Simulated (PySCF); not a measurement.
# C3H5NOSi: core binding energies at several levels of theory, part 2 of 4

PySCF 2.14.0. Atoms count from 0.

## Step 5: Core-electron binding energies: PBE0, X2C

Job settings and geometry (Å):

```
{"job": {"kind": "xps", "xc": "PBE0"}, "charge": 0, "multiplicity": 1}
O     -2.240623    -1.552473    -0.281943
C     -1.837221    -0.766092     0.532429
C     -0.505251    -0.090414     0.415664
N     -0.081670     0.735107     1.311535
Si     1.432972     0.939618     0.340253
C      0.467718    -0.297299    -0.730531
H     -2.413758    -0.472077     1.443914
H      2.667926     0.464316     1.025847
H      1.633555     2.320329    -0.184143
H      0.079146     0.028214    -1.707574
H      0.835708    -1.329892    -0.826943
```

Method: delta-SCF UKS PBE0, pcX-2 on the ionised atom, pcseg-1 elsewhere, spin-free X2C.

What it wrote:

```text
ground state, core basis on atom 0 (O), 144 functions
  cycle   1  E = -536.86689336  |g| = 8.26e-01
  cycle   2  E = -536.41168522  |g| = 1.74e+00
  cycle   3  E = -537.00133266  |g| = 1.31e-01
  cycle   4  E = -537.00365775  |g| = 9.82e-02
  cycle   5  E = -537.00555744  |g| = 3.34e-02
  cycle   6  E = -537.00581246  |g| = 7.58e-03
  cycle   7  E = -537.00582443  |g| = 1.57e-03
  cycle   8  E = -537.00582547  |g| = 5.09e-04
  cycle   9  E = -537.00582610  |g| = 5.59e-05
  E(ground) = -537.00569941 Eh
hole in O 1s of atom 0
  cycle   1  E = -516.41028943  |g| = 2.23e+00
  cycle   2  E = -515.05202921  |g| = 2.40e+00
  cycle   3  E = -516.56927616  |g| = 1.15e+00
  cycle   4  E = -517.16842982  |g| = 4.30e-01
  cycle   5  E = -517.22933613  |g| = 1.80e-01
  cycle   6  E = -517.24405330  |g| = 4.59e-02
  cycle   7  E = -517.24490750  |g| = 9.75e-03
  cycle   8  E = -517.24495697  |g| = 2.67e-03
  cycle   9  E = -517.24496157  |g| = 1.35e-03
  cycle  10  E = -517.24496405  |g| = 5.07e-04
  cycle  11  E = -517.24496516  |g| = 3.34e-04
  E(ion) = -517.24485822 Eh   <S^2> = 0.7627   hole on atom = 1.000   binding energy = 537.720 eV
ground state, core basis on atom 1 (C), 144 functions
  cycle   1  E = -536.98183321  |g| = 8.43e-02
  cycle   2  E = -536.97946916  |g| = 1.28e-01
  cycle   3  E = -536.98242722  |g| = 2.48e-02
  cycle   4  E = -536.98254090  |g| = 5.32e-03
  cycle   5  E = -536.98254683  |g| = 1.09e-03
  cycle   6  E = -536.98254746  |g| = 1.96e-04
  E(ground) = -536.98246448 Eh
hole in C 1s of atom 1
  cycle   1  E = -525.65946823  |g| = 1.51e+00
  cycle   2  E = -523.30738086  |g| = 2.28e+00
  cycle   3  E = -525.85420148  |g| = 7.51e-01
  cycle   4  E = -526.06388623  |g| = 5.86e-01
  cycle   5  E = -526.19175914  |g| = 1.61e-01
  cycle   6  E = -526.20189566  |g| = 6.58e-02
  cycle   7  E = -526.20415988  |g| = 1.12e-02
  cycle   8  E = -526.20428605  |g| = 5.13e-03
  cycle   9  E = -526.20435971  |g| = 4.37e-03
  cycle  10  E = -526.20441249  |g| = 3.49e-03
  cycle  11  E = -526.20449181  |g| = 1.88e-03
  cycle  12  E = -526.20451495  |g| = 1.19e-03
  cycle  13  E = -526.20452587  |g| = 8.25e-04
  cycle  14  E = -526.20453124  |g| = 4.59e-04
  E(ion) = -526.20444862 Eh   <S^2> = 0.8015   hole on atom = 1.000   binding energy = 293.285 eV
ground state, core basis on atom 2 (C), 144 functions
  cycle   1  E = -536.98332955  |g| = 6.27e-02
  cycle   2  E = -536.98324541  |g| = 3.29e-02
  cycle   3  E = -536.98328745  |g| = 3.01e-02
  cycle   4  E = -536.98346917  |g| = 8.95e-03
  cycle   5  E = -536.98348890  |g| = 6.51e-04
  cycle   6  E = -536.98348743  |g| = 3.22e-04
  E(ground) = -536.98340185 Eh
hole in C 1s of atom 2
  cycle   1  E = -525.68368624  |g| = 1.53e+00
  cycle   2  E = -524.23877835  |g| = 2.27e+00
  cycle   3  E = -526.13235812  |g| = 5.01e-01
  cycle   4  E = -526.16288417  |g| = 4.69e-01
  cycle   5  E = -526.24491975  |g| = 1.05e-01
  cycle   6  E = -526.24964894  |g| = 3.12e-02
  cycle   7  E = -526.25014940  |g| = 1.16e-02
  cycle   8  E = -526.25028199  |g| = 5.11e-03
  cycle   9  E = -526.25036225  |g| = 3.34e-03
  cycle  10  E = -526.25042970  |g| = 1.86e-03
  cycle  11  E = -526.25043881  |g| = 7.66e-04
  cycle  12  E = -526.25043932  |g| = 2.85e-04
  E(ion) = -526.25035342 Eh   <S^2> = 0.8008   hole on atom = 1.000   binding energy = 292.061 eV
ground state, core basis on atom 3 (N), 144 functions
  cycle   1  E = -536.99199085  |g| = 7.91e-02
  cycle   2  E = -536.99115819  |g| = 7.08e-02
  cycle   3  E = -536.99174595  |g| = 4.88e-02
  cycle   4  E = -536.99226557  |g| = 5.06e-03
  cycle   5  E = -536.99227082  |g| = 1.43e-03
  cycle   6  E = -536.99227074  |g| = 3.63e-04
  E(ground) = -536.99201716 Eh
hole in N 1s of atom 3
  cycle   1  E = -521.42164154  |g| = 1.87e+00
  cycle   2  E = -519.45760332  |g| = 2.51e+00
  cycle   3  E = -521.63142145  |g| = 1.08e+00
  cycle   4  E = -522.08658451  |g| = 3.97e-01
  cycle   5  E = -522.13238107  |g| = 1.79e-01
  cycle   6  E = -522.14569999  |g| = 2.90e-02
  cycle   7  E = -522.14605183  |g| = 8.57e-03
  cycle   8  E = -522.14609691  |g| = 3.09e-03
  cycle   9  E = -522.14610536  |g| = 1.75e-03
  cycle  10  E = -522.14610980  |g| = 7.73e-04
  cycle  11  E = -522.14611235  |g| = 2.87e-04
  E(ion) = -522.14573167 Eh   <S^2> = 0.7761   hole on atom = 1.000   binding energy = 403.988 eV
ground state, core basis on atom 4 (Si), 155 functions
  cycle   1  E = -537.04800740  |g| = 2.10e-01
  cycle   2  E = -537.04779894  |g| = 5.23e-02
  cycle   3  E = -537.04699465  |g| = 7.70e-02
  cycle   4  E = -537.04827188  |g| = 1.37e-02
  cycle   5  E = -537.04831225  |g| = 2.15e-03
  cycle   6  E = -537.04831108  |g| = 6.62e-04
  cycle   7  E = -537.04831232  |g| = 1.36e-04
  E(ground) = -537.04809388 Eh
hole in Si 1s of atom 4
  cycle   1  E = -468.16187141  |g| = 4.38e+00
  cycle   2  E = -466.85613245  |g| = 2.47e+00
  cycle   3  E = -464.56423918  |g| = 2.42e+00
  cycle   4  E = -469.12283688  |g| = 4.87e-01
  cycle   5  E = -469.11410499  |g| = 5.51e-01
  cycle   6  E = -469.23543059  |g| = 1.05e-01
  cycle   7  E = -469.24040593  |g| = 1.52e-02
  cycle   8  E = -469.24058106  |g| = 4.80e-03
  cycle   9  E = -469.24059095  |g| = 2.67e-03
  cycle  10  E = -469.24059456  |g| = 1.06e-03
  cycle  11  E = -469.24059510  |g| = 4.74e-04
  E(ion) = -469.24041249 Eh   <S^2> = 0.7522   hole on atom = 1.000   binding energy = 1845.141 eV
hole in Si 2p of atom 4
  cycle   1  E = -532.77325188  |g| = 1.22e+00
  cycle   2  E = -532.11582286  |g| = 1.43e+00
  cycle   3  E = -532.85870723  |g| = 7.05e-01
  cycle   4  E = -533.08213665  |g| = 2.02e-01
  cycle   5  E = -533.09267889  |g| = 1.39e-01
  cycle   6  E = -533.10143898  |g| = 2.68e-02
  cycle   7  E = -533.10176797  |g| = 1.25e-02
  cycle   8  E = -533.10182726  |g| = 4.50e-03
  cycle   9  E = -533.10183712  |g| = 1.61e-03
  cycle  10  E = -533.10183953  |g| = 5.75e-04
  cycle  11  E = -533.10184013  |g| = 2.67e-04
  E(ion) = -533.10163759 Eh   <S^2> = 0.7549   hole on atom = 1.002   binding energy = 107.389 eV
  2p3/2 = 107.157 eV   2p1/2 = 107.774 eV
ground state, core basis on atom 5 (C), 144 functions
  cycle   1  E = -536.97930959  |g| = 5.99e-02
  cycle   2  E = -536.97923144  |g| = 2.77e-02
  cycle   3  E = -536.97914096  |g| = 3.44e-02
  cycle   4  E = -536.97940020  |g| = 4.96e-03
  cycle   5  E = -536.97940656  |g| = 7.94e-04
  cycle   6  E = -536.97940773  |g| = 2.75e-04
  E(ground) = -536.97932101 Eh
hole in C 1s of atom 5
  cycle   1  E = -525.74190759  |g| = 1.52e+00
  cycle   2  E = -525.13369035  |g| = 1.79e+00
  cycle   3  E = -526.22852142  |g| = 4.32e-01
  cycle   4  E = -526.24850892  |g| = 3.68e-01
  cycle   5  E = -526.30975745  |g| = 4.11e-02
  cycle   6  E = -526.31036397  |g| = 2.16e-02
  cycle   7  E = -526.31053079  |g| = 7.81e-03
  cycle   8  E = -526.31055732  |g| = 1.84e-03
  cycle   9  E = -526.31056033  |g| = 6.33e-04
  cycle  10  E = -526.31056067  |g| = 3.65e-04
  E(ion) = -526.31048715 Eh   <S^2> = 0.7640   hole on atom = 1.000   binding energy = 290.314 eV
```

It took 48 s on 1 thread of AMD EPYC 7R43, shared host; peak memory 0.63 GiB.

Binding energies by hole, beside the orbital energy of the ground state; the difference holds orbital relaxation and, for a density functional, its self-interaction error:

| hole | stands for | environment | ΔSCF (eV; 2p as the shell's mean) | −ε (eV) | ⟨S²⟩ |
| --- | --- | --- | --- | --- | --- |
| O1s on O0 | O0 | aldehyde oxygen | 537.72 | 523.6 | 0.763 |
| C1s on C1 | C1 | aldehyde carbonyl carbon | 293.28 | 281.1 | 0.801 |
| C1s on C2 | C2 | C=N carbon | 292.06 | 280.5 | 0.801 |
| N1s on N3 | N3 | imine nitrogen | 403.99 | 391.8 | 0.776 |
| Si1s on Si4 | Si4 | silicon bonded to C, N, 2 H, in a 4-membered ring | 1845.14 | 1807.5 | 0.752 |
| Si2p on Si4 | Si4 | silicon bonded to C, N, 2 H, in a 4-membered ring | 107.36 | 100.3 | 0.755 |
| C1s on C5 | C5 | sp3 CH2 bonded to Si | 290.31 | 278.8 | 0.764 |

With the spin-orbit splitting: Si4 2p3/2 107.16, 2p1/2 107.77 eV. The table gives each 2p level as the mean over the whole 2p shell (two parts 2p3/2, one part 2p1/2), which differs a little from the single hole in the log.

## Step 6: X-ray photoelectron lines: PBE, X2C

The job, as its differences from that of step 5:

```diff
@@ -1,2 +1,2 @@
-{"job": {"kind": "xps", "xc": "PBE0"}, "charge": 0, "multiplicity": 1}
+{"job": {"kind": "xps", "xc": "PBE"}, "charge": 0, "multiplicity": 1}
 O     -2.240623    -1.552473    -0.281943
```

Method: delta-SCF UKS PBE, pcX-2 on the ionised atom, pcseg-1 elsewhere, spin-free X2C.

What it wrote:

```text
ground state, core basis on atom 0 (O), 144 functions
  cycle   1  E = -536.81421790  |g| = 9.08e-01
  cycle   2  E = -535.72908889  |g| = 2.39e+00
  cycle   3  E = -536.95387270  |g| = 3.13e-01
  cycle   4  E = -536.96564486  |g| = 2.39e-01
  cycle   5  E = -536.97560199  |g| = 1.15e-01
  cycle   6  E = -536.97873124  |g| = 2.28e-02
  cycle   7  E = -536.97887852  |g| = 3.69e-03
  cycle   8  E = -536.97888355  |g| = 1.19e-03
  cycle   9  E = -536.97888161  |g| = 1.75e-04
  E(ground) = -536.97869002 Eh
hole in O 1s of atom 0
  cycle   1  E = -516.39414840  |g| = 2.24e+00
  cycle   2  E = -514.41370253  |g| = 2.78e+00
  cycle   3  E = -516.25142962  |g| = 1.37e+00
  cycle   4  E = -517.01226148  |g| = 6.84e-01
  cycle   5  E = -517.18501595  |g| = 3.05e-01
  cycle   6  E = -517.22309934  |g| = 1.13e-01
  cycle   7  E = -517.22972351  |g| = 2.15e-02
  cycle   8  E = -517.22998161  |g| = 1.22e-02
  cycle   9  E = -517.23009988  |g| = 3.15e-03
  cycle  10  E = -517.23010378  |g| = 7.40e-04
  cycle  11  E = -517.23010426  |g| = 1.52e-04
  E(ion) = -517.22993788 Eh   <S^2> = 0.7602   hole on atom = 1.000   binding energy = 537.391 eV
ground state, core basis on atom 1 (C), 144 functions
  cycle   1  E = -536.95432544  |g| = 1.00e-01
  cycle   2  E = -536.94668212  |g| = 2.09e-01
  cycle   3  E = -536.95481259  |g| = 4.69e-02
  cycle   4  E = -536.95509646  |g| = 2.59e-02
  cycle   5  E = -536.95526045  |g| = 4.03e-03
  cycle   6  E = -536.95526602  |g| = 6.15e-04
  cycle   7  E = -536.95526492  |g| = 1.98e-04
  E(ground) = -536.95514150 Eh
hole in C 1s of atom 1
  cycle   1  E = -525.65167650  |g| = 1.52e+00
  cycle   2  E = -522.62565678  |g| = 2.78e+00
  cycle   3  E = -525.46074524  |g| = 1.19e+00
  cycle   4  E = -525.52131292  |g| = 1.11e+00
  cycle   5  E = -526.10756164  |g| = 4.08e-01
  cycle   6  E = -526.18328618  |g| = 1.98e-01
  cycle   7  E = -526.19798268  |g| = 1.03e-01
  cycle   8  E = -526.20097528  |g| = 5.35e-02
  cycle   9  E = -526.20220870  |g| = 1.80e-02
  cycle  10  E = -526.20243722  |g| = 4.39e-03
  cycle  11  E = -526.20245404  |g| = 2.25e-03
  cycle  12  E = -526.20245721  |g| = 4.81e-04
  E(ion) = -526.20234035 Eh   <S^2> = 0.7720   hole on atom = 1.000   binding energy = 292.599 eV
ground state, core basis on atom 2 (C), 144 functions
  cycle   1  E = -536.95519153  |g| = 7.76e-02
  cycle   2  E = -536.95449218  |g| = 6.34e-02
  cycle   3  E = -536.95411692  |g| = 7.52e-02
  cycle   4  E = -536.95524906  |g| = 2.50e-02
  cycle   5  E = -536.95540785  |g| = 2.13e-03
  cycle   6  E = -536.95540704  |g| = 1.39e-03
  cycle   7  E = -536.95540799  |g| = 2.55e-04
  E(ground) = -536.95527801 Eh
hole in C 1s of atom 2
  cycle   1  E = -525.67302435  |g| = 1.54e+00
  cycle   2  E = -522.55085359  |g| = 2.94e+00
  cycle   3  E = -525.88637480  |g| = 8.39e-01
  cycle   4  E = -524.34634400  |g| = 1.68e+00
  cycle   5  E = -526.16633710  |g| = 3.52e-01
  cycle   6  E = -526.22992208  |g| = 1.38e-01
  cycle   7  E = -526.24102940  |g| = 2.88e-02
  cycle   8  E = -526.24122758  |g| = 2.54e-02
  cycle   9  E = -526.24148550  |g| = 8.07e-03
  cycle  10  E = -526.24151441  |g| = 3.07e-03
  cycle  11  E = -526.24151920  |g| = 9.94e-04
  cycle  12  E = -526.24152121  |g| = 5.53e-04
  cycle  13  E = -526.24152159  |g| = 2.34e-04
  E(ion) = -526.24140185 Eh   <S^2> = 0.7762   hole on atom = 1.000   binding energy = 291.539 eV
ground state, core basis on atom 3 (N), 144 functions
  cycle   1  E = -536.96433834  |g| = 9.82e-02
  cycle   2  E = -536.96075595  |g| = 1.31e-01
  cycle   3  E = -536.96275849  |g| = 9.27e-02
  cycle   4  E = -536.96466108  |g| = 2.04e-02
  cycle   5  E = -536.96474727  |g| = 4.30e-03
  cycle   6  E = -536.96475210  |g| = 1.08e-03
  cycle   7  E = -536.96475192  |g| = 1.34e-04
  E(ground) = -536.96439312 Eh
hole in N 1s of atom 3
  cycle   1  E = -521.40859568  |g| = 1.88e+00
  cycle   2  E = -518.68082872  |g| = 2.88e+00
  cycle   3  E = -521.41239841  |g| = 1.26e+00
  cycle   4  E = -521.95826505  |g| = 6.69e-01
  cycle   5  E = -522.09095089  |g| = 3.04e-01
  cycle   6  E = -522.13119362  |g| = 5.05e-02
  cycle   7  E = -522.13229015  |g| = 2.03e-02
  cycle   8  E = -522.13246266  |g| = 6.02e-03
  cycle   9  E = -522.13248080  |g| = 9.06e-04
  cycle  10  E = -522.13248097  |g| = 5.58e-04
  cycle  11  E = -522.13248173  |g| = 3.40e-04
  E(ion) = -522.13197821 Eh   <S^2> = 0.7686   hole on atom = 1.000   binding energy = 403.611 eV
ground state, core basis on atom 4 (Si), 155 functions
  cycle   1  E = -537.02144696  |g| = 2.69e-01
  cycle   2  E = -537.02085156  |g| = 7.33e-02
  cycle   3  E = -537.01660444  |g| = 1.50e-01
  cycle   4  E = -537.02148920  |g| = 3.73e-02
  cycle   5  E = -537.02179527  |g| = 8.74e-03
  cycle   6  E = -537.02180873  |g| = 3.13e-03
  cycle   7  E = -537.02181162  |g| = 5.33e-04
  cycle   8  E = -537.02181187  |g| = 1.53e-04
  E(ground) = -537.02151817 Eh
hole in Si 1s of atom 4
  cycle   1  E = -468.17015541  |g| = 4.42e+00
  cycle   2  E = -465.74687385  |g| = 2.95e+00
  cycle   3  E = -459.98962076  |g| = 3.78e+00
  cycle   4  E = -468.69744240  |g| = 1.06e+00
  cycle   5  E = -468.75359174  |g| = 1.07e+00
  cycle   6  E = -469.22208440  |g| = 2.73e-01
  cycle   7  E = -469.25184370  |g| = 1.11e-01
  cycle   8  E = -469.25575324  |g| = 6.57e-02
  cycle   9  E = -469.25805829  |g| = 1.94e-02
  cycle  10  E = -469.25823024  |g| = 5.57e-03
  cycle  11  E = -469.25824560  |g| = 6.90e-04
  cycle  12  E = -469.25824476  |g| = 1.84e-04
  E(ion) = -469.25799950 Eh   <S^2> = 0.7517   hole on atom = 1.000   binding energy = 1843.939 eV
hole in Si 2p of atom 4
  cycle   1  E = -532.75703830  |g| = 1.23e+00
  cycle   2  E = -530.32012313  |g| = 2.06e+00
  cycle   3  E = -530.59257335  |g| = 1.85e+00
  cycle   4  E = -532.88993130  |g| = 6.47e-01
  cycle   5  E = -533.00357276  |g| = 4.18e-01
  cycle   6  E = -533.07385381  |g| = 1.73e-01
  cycle   7  E = -533.08702173  |g| = 5.64e-02
  cycle   8  E = -533.08827597  |g| = 3.59e-02
  cycle   9  E = -533.08881543  |g| = 1.49e-02
  cycle  10  E = -533.08890970  |g| = 2.89e-03
  cycle  11  E = -533.08891207  |g| = 7.79e-04
  cycle  12  E = -533.08891294  |g| = 3.57e-04
  E(ion) = -533.08864045 Eh   <S^2> = 0.7531   hole on atom = 1.002   binding energy = 107.019 eV
  2p3/2 = 106.780 eV   2p1/2 = 107.404 eV
ground state, core basis on atom 5 (C), 144 functions
  cycle   1  E = -536.95207448  |g| = 7.55e-02
  cycle   2  E = -536.95160327  |g| = 5.27e-02
  cycle   3  E = -536.95101179  |g| = 7.32e-02
  cycle   4  E = -536.95217403  |g| = 1.75e-02
  cycle   5  E = -536.95225640  |g| = 5.21e-03
  cycle   6  E = -536.95226121  |g| = 1.12e-03
  cycle   7  E = -536.95226234  |g| = 2.31e-04
  E(ground) = -536.95213210 Eh
hole in C 1s of atom 5
  cycle   1  E = -525.72746006  |g| = 1.53e+00
  cycle   2  E = -524.06175597  |g| = 2.40e+00
  cycle   3  E = -526.06288339  |g| = 7.19e-01
  cycle   4  E = -526.07129940  |g| = 6.96e-01
  cycle   5  E = -526.29160322  |g| = 1.12e-01
  cycle   6  E = -526.29591921  |g| = 6.75e-02
  cycle   7  E = -526.29735802  |g| = 4.00e-02
  cycle   8  E = -526.29802462  |g| = 4.45e-03
  cycle   9  E = -526.29803350  |g| = 6.05e-04
  cycle  10  E = -526.29803331  |g| = 2.64e-04
  E(ion) = -526.29791487 Eh   <S^2> = 0.7615   hole on atom = 1.000   binding energy = 289.916 eV
```

Run time: 25 s. Hardware: 1 thread of AMD EPYC 7R43, shared host; peak memory 0.62 GiB.

Binding energies by hole, beside the orbital energy of the ground state; the difference holds orbital relaxation and, for a density functional, its self-interaction error:

| hole | stands for | environment | ΔSCF (eV; 2p as the shell's mean) | −ε (eV) | ⟨S²⟩ |
| --- | --- | --- | --- | --- | --- |
| O1s on O0 | O0 | aldehyde oxygen | 537.39 | 511.1 | 0.760 |
| C1s on C1 | C1 | aldehyde carbonyl carbon | 292.60 | 271.7 | 0.772 |
| C1s on C2 | C2 | C=N carbon | 291.54 | 271.1 | 0.776 |
| N1s on N3 | N3 | imine nitrogen | 403.61 | 380.9 | 0.769 |
| Si1s on Si4 | Si4 | silicon bonded to C, N, 2 H, in a 4-membered ring | 1843.94 | 1784.2 | 0.752 |
| Si2p on Si4 | Si4 | silicon bonded to C, N, 2 H, in a 4-membered ring | 106.99 | 94.8 | 0.753 |
| C1s on C5 | C5 | sp3 CH2 bonded to Si | 289.92 | 269.6 | 0.761 |

With the spin-orbit splitting: Si4 2p3/2 106.78, 2p1/2 107.40 eV. The table gives each 2p level as the mean over the whole 2p shell (two parts 2p3/2, one part 2p1/2), which differs a little from the single hole in the log.

[end of part 2 of 4]
